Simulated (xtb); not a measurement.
# GFN2-xTB run of CH8BNP2 (SMILES CNB(P)P)

Aim: the vertical ionisation energy of CH8BNP2 at GFN2-xTB, from 2 runs. 

Program for the calculation: xtb 6.7.1.

15 further runs of the same task are left out: 15 set aside as unsound or not needed.

## (1) The system as given

The species is CH8BNP2 (13 atoms), meant as a singlet with charge 0. As SMILES, `CNB(P)P`. The shape is that of a GFN2-xTB optimisation. This is one conformer, not always the lowest.

Bond lengths: C1–N2 1.447 Å, N2–B3 1.380 Å, B3–P4 1.923 Å, B3–P5 1.919 Å, C1–H6 1.092 Å, C1–H7 1.093 Å, C1–H8 1.090 Å, N2–H9 1.012 Å, P4–H10 1.385 Å, P4–H11 1.385 Å, P5–H12 1.384 Å, P5–H13 1.386 Å. Some angles: C1–N2–B3 128.0°, N2–B3–P4 120.3°, N2–B3–P5 118.6°, P4–B3–P5 120.5°, C1–N2–H9 111.9°, B3–N2–H9 120.0°, N2–C1–H6 110.4°, N2–C1–H7 110.8°, N2–C1–H8 109.2°, B3–P4–H10 97.1°.

## (2) Energy and forces at GFN2-xTB

start.xyz reads:

```xyz
13

C     -1.29223000     0.69601000     1.30703000
N     -0.12658000     0.81571000     0.45775000
B      0.27037000    -0.02173000    -0.56450000
P     -0.79872000    -1.54841000    -1.03889000
P      1.76420000     0.49862000    -1.65159000
H     -1.89912000     1.60215000     1.25106000
H     -0.99865000     0.53539000     2.34796000
H     -1.89331000    -0.14940000     0.97284000
H      0.41329000     1.64490000     0.67208000
H      0.19419000    -2.25588000    -1.69593000
H     -0.61051000    -2.24505000     0.14334000
H      2.47736000    -0.68280000    -1.55232000
H      2.49970000     1.11049000    -0.64883000
```

Command:

```sh
xtb start.xyz -u 0 --gfn 2 --grad | tee run.log
```

What it wrote, shortened:

```text
* xtb version 6.7.1
[...]
          :  # basis functions                  40          :
[...]
          :  # electrons                        30          :
[...]
          :  Hamiltonian                  GFN2-xTB          :
[...]
          :  net charge                          0          :
          :  unpaired electrons                  0          :
[...]
   *** convergence criteria satisfied after 13 iterations ***
[...]
         ::                     SUMMARY                     ::
         :::::::::::::::::::::::::::::::::::::::::::::::::::::
         :: total energy             -15.411762990431 Eh    ::
         :: gradient norm              0.000433874805 Eh/a0 ::
         :: HOMO-LUMO gap              3.886349930693 eV    ::
         ::.................................................::
         :: SCC energy               -15.568790665735 Eh    ::
         :: -> isotropic ES            0.030853017941 Eh    ::
         :: -> anisotropic ES          0.002038018638 Eh    ::
         :: -> anisotropic XC          0.008715218901 Eh    ::
         :: -> dispersion             -0.008625903269 Eh    ::
         :: repulsion energy           0.157027675304 Eh    ::
         :: add. restraining           0.000000000000 Eh    ::
         :: total charge               0.000000000000 e     ::
         :::::::::::::::::::::::::::::::::::::::::::::::::::::
[...]
        15        2.0000           -0.3671079              -9.9895 (HOMO)
        16                         -0.2242871              -6.1032 (LUMO)
[...]
     #   Z          covCN         q      C6AA      α(0)
     1   6 C        3.684    -0.038    21.458     6.633
     2   7 N        2.649    -0.234    26.121     7.591
     3   5 B        2.747     0.279    17.244     6.951
     4  15 P        2.995    -0.258   172.287    23.581
     5  15 P        3.001    -0.251   171.906    23.554
     6   1 H        0.924     0.050     2.324     2.384
     7   1 H        0.924     0.047     2.361     2.403
     8   1 H        0.925     0.069     2.098     2.265
     9   1 H        0.860     0.162     1.325     1.803
    10   1 H        0.977     0.049     2.321     2.381
    11   1 H        0.977     0.042     2.409     2.425
    12   1 H        0.977     0.050     2.310     2.375
    13   1 H        0.977     0.032     2.550     2.495
[...]
     #   Z sym  total        # sym  WBO       # sym  WBO       # sym  WBO
 ---------------------------------------------------------------------------
     1   6 C    3.976 --     2 N    1.016     6 H    0.977     7 H    0.976
                             8 H    0.968
     2   7 N    3.445 --     3 B    1.419     1 C    1.016     9 H    0.943
     3   5 B    3.486 --     2 N    1.419     5 P    0.981     4 P    0.979
     4  15 P    2.990 --     3 B    0.979    10 H    0.965    11 H    0.957
     5  15 P    2.982 --     3 B    0.981    13 H    0.964    12 H    0.958
     6   1 H    0.997 --     1 C    0.977
     7   1 H    0.997 --     1 C    0.976
     8   1 H    0.995 --     1 C    0.968
     9   1 H    0.974 --     2 N    0.943
    10   1 H    0.998 --     4 P    0.965
    11   1 H    0.998 --     4 P    0.957
    12   1 H    0.997 --     5 P    0.958
[...]
molecular dipole:
                 x           y           z       tot (Debye)
 q only:       -0.186       0.391       1.019
   full:        0.102       0.430       1.425       3.791
molecular quadrupole (traceless):
[...]
          | TOTAL ENERGY              -15.411762990431 Eh   |
          | GRADIENT NORM               0.000433874805 Eh/α |
          | HOMO-LUMO GAP               3.886349930693 eV   |
           -------------------------------------------------
[...]
```

Standard error:

```text
normal termination of xtb
```

Run time: 0.055 s. Hardware: 1 thread of Intel Xeon Platinum 8259CL at 2.50GHz (Skylake/Cascade Lake), shared host.

## (3) The doublet cation

.CHRG reads:

```
1
```

.UHF reads:

```
1
```

mol.xyz reads:

```xyz
13
CH8BNP2
C     -1.292230     0.696010     1.307030
N     -0.126580     0.815710     0.457750
B      0.270370    -0.021730    -0.564500
P     -0.798720    -1.548410    -1.038890
P      1.764200     0.498620    -1.651590
H     -1.899120     1.602150     1.251060
H     -0.998650     0.535390     2.347960
H     -1.893310    -0.149400     0.972840
H      0.413290     1.644900     0.672080
H      0.194190    -2.255880    -1.695930
H     -0.610510    -2.245050     0.143340
H      2.477360    -0.682800    -1.552320
H      2.499700     1.110490    -0.648830
```

Command:

```sh
xtb --json --grad --parallel 1 -- mol.xyz > mol.out 2> xtb.err
```

What it wrote, shortened:

```text
* xtb version 6.7.1
[...]
          :  # basis functions                  40          :
[...]
          :  # electrons                        29          :
[...]
          :  Hamiltonian                  GFN2-xTB          :
[...]
          :  net charge                          1          :
          :  unpaired electrons                  1          :
[...]
   *** convergence criteria satisfied after 13 iterations ***
[...]
         ::                     SUMMARY                     ::
         :::::::::::::::::::::::::::::::::::::::::::::::::::::
         :: total energy             -14.951765658300 Eh    ::
         :: gradient norm              0.046489260832 Eh/a0 ::
         :: HOMO-LUMO gap              3.890398278736 eV    ::
         ::.................................................::
         :: SCC energy               -15.108793333605 Eh    ::
         :: -> isotropic ES            0.101456362678 Eh    ::
         :: -> anisotropic ES         -0.006042209898 Eh    ::
         :: -> anisotropic XC          0.008746754621 Eh    ::
         :: -> dispersion             -0.007882752920 Eh    ::
         :: repulsion energy           0.157027675304 Eh    ::
         :: add. restraining           0.000000000000 Eh    ::
         :: total charge               1.000000000000 e     ::
         :::::::::::::::::::::::::::::::::::::::::::::::::::::
[...]
        15        1.0006           -0.5532850             -15.0557 (HOMO)
        16                         -0.4103155             -11.1653 (LUMO)
[...]
molecular dipole:
                 x           y           z       tot (Debye)
 q only:        0.507      -0.330      -0.756
   full:        0.865      -0.353      -0.479       2.670
molecular quadrupole (traceless):
[...]
          | TOTAL ENERGY              -14.951765658300 Eh   |
          | GRADIENT NORM               0.046489260832 Eh/α |
          | HOMO-LUMO GAP               3.890398278736 eV   |
           -------------------------------------------------
[...]
```

Standard error:

```text
normal termination of xtb
```

Wall time 0.054 s (1 thread of Intel Xeon Platinum 8259CL at 2.50GHz (Skylake/Cascade Lake), shared host).

## (4) Outcome

Level: GFN2-xTB.

| quantity | value |
| --- | --- |
| singlet CH8BNP2: total energy | -15.41176 Eh |
| singlet CH8BNP2: dipole moment | 3.79 D |
| singlet CH8BNP2: HOMO energy | -9.99 eV |
| singlet CH8BNP2: LUMO energy | -6.10 eV |
| singlet CH8BNP2: HOMO–LUMO gap | 3.89 eV |
| singlet CH8BNP2: dispersion energy | -22.65 kJ/mol |
| singlet CH8BNP2: largest force on an atom | 0.015 eV/Å |
| singlet CH8BNP2: mean polarisability (D4 model) | 86.8 bohr³ |
| doublet cation: total energy | -14.95177 Eh |
| doublet cation: HOMO energy (partly filled) | -15.06 eV |
| doublet cation: LUMO energy | -11.17 eV |
| doublet cation: dispersion energy | -20.70 kJ/mol |
| doublet cation: largest force on an atom | 1.697 eV/Å |
| doublet cation: mean polarisability (D4 model) | 82.9 bohr³ |
| vertical ionisation energy (to the doublet cation) | 12.517 eV |

In words: Removing an electron at fixed nuclei costs 12.52 eV (1208 kJ/mol). No empirical shift is applied, and without it xTB methods put this difference several eV too high.
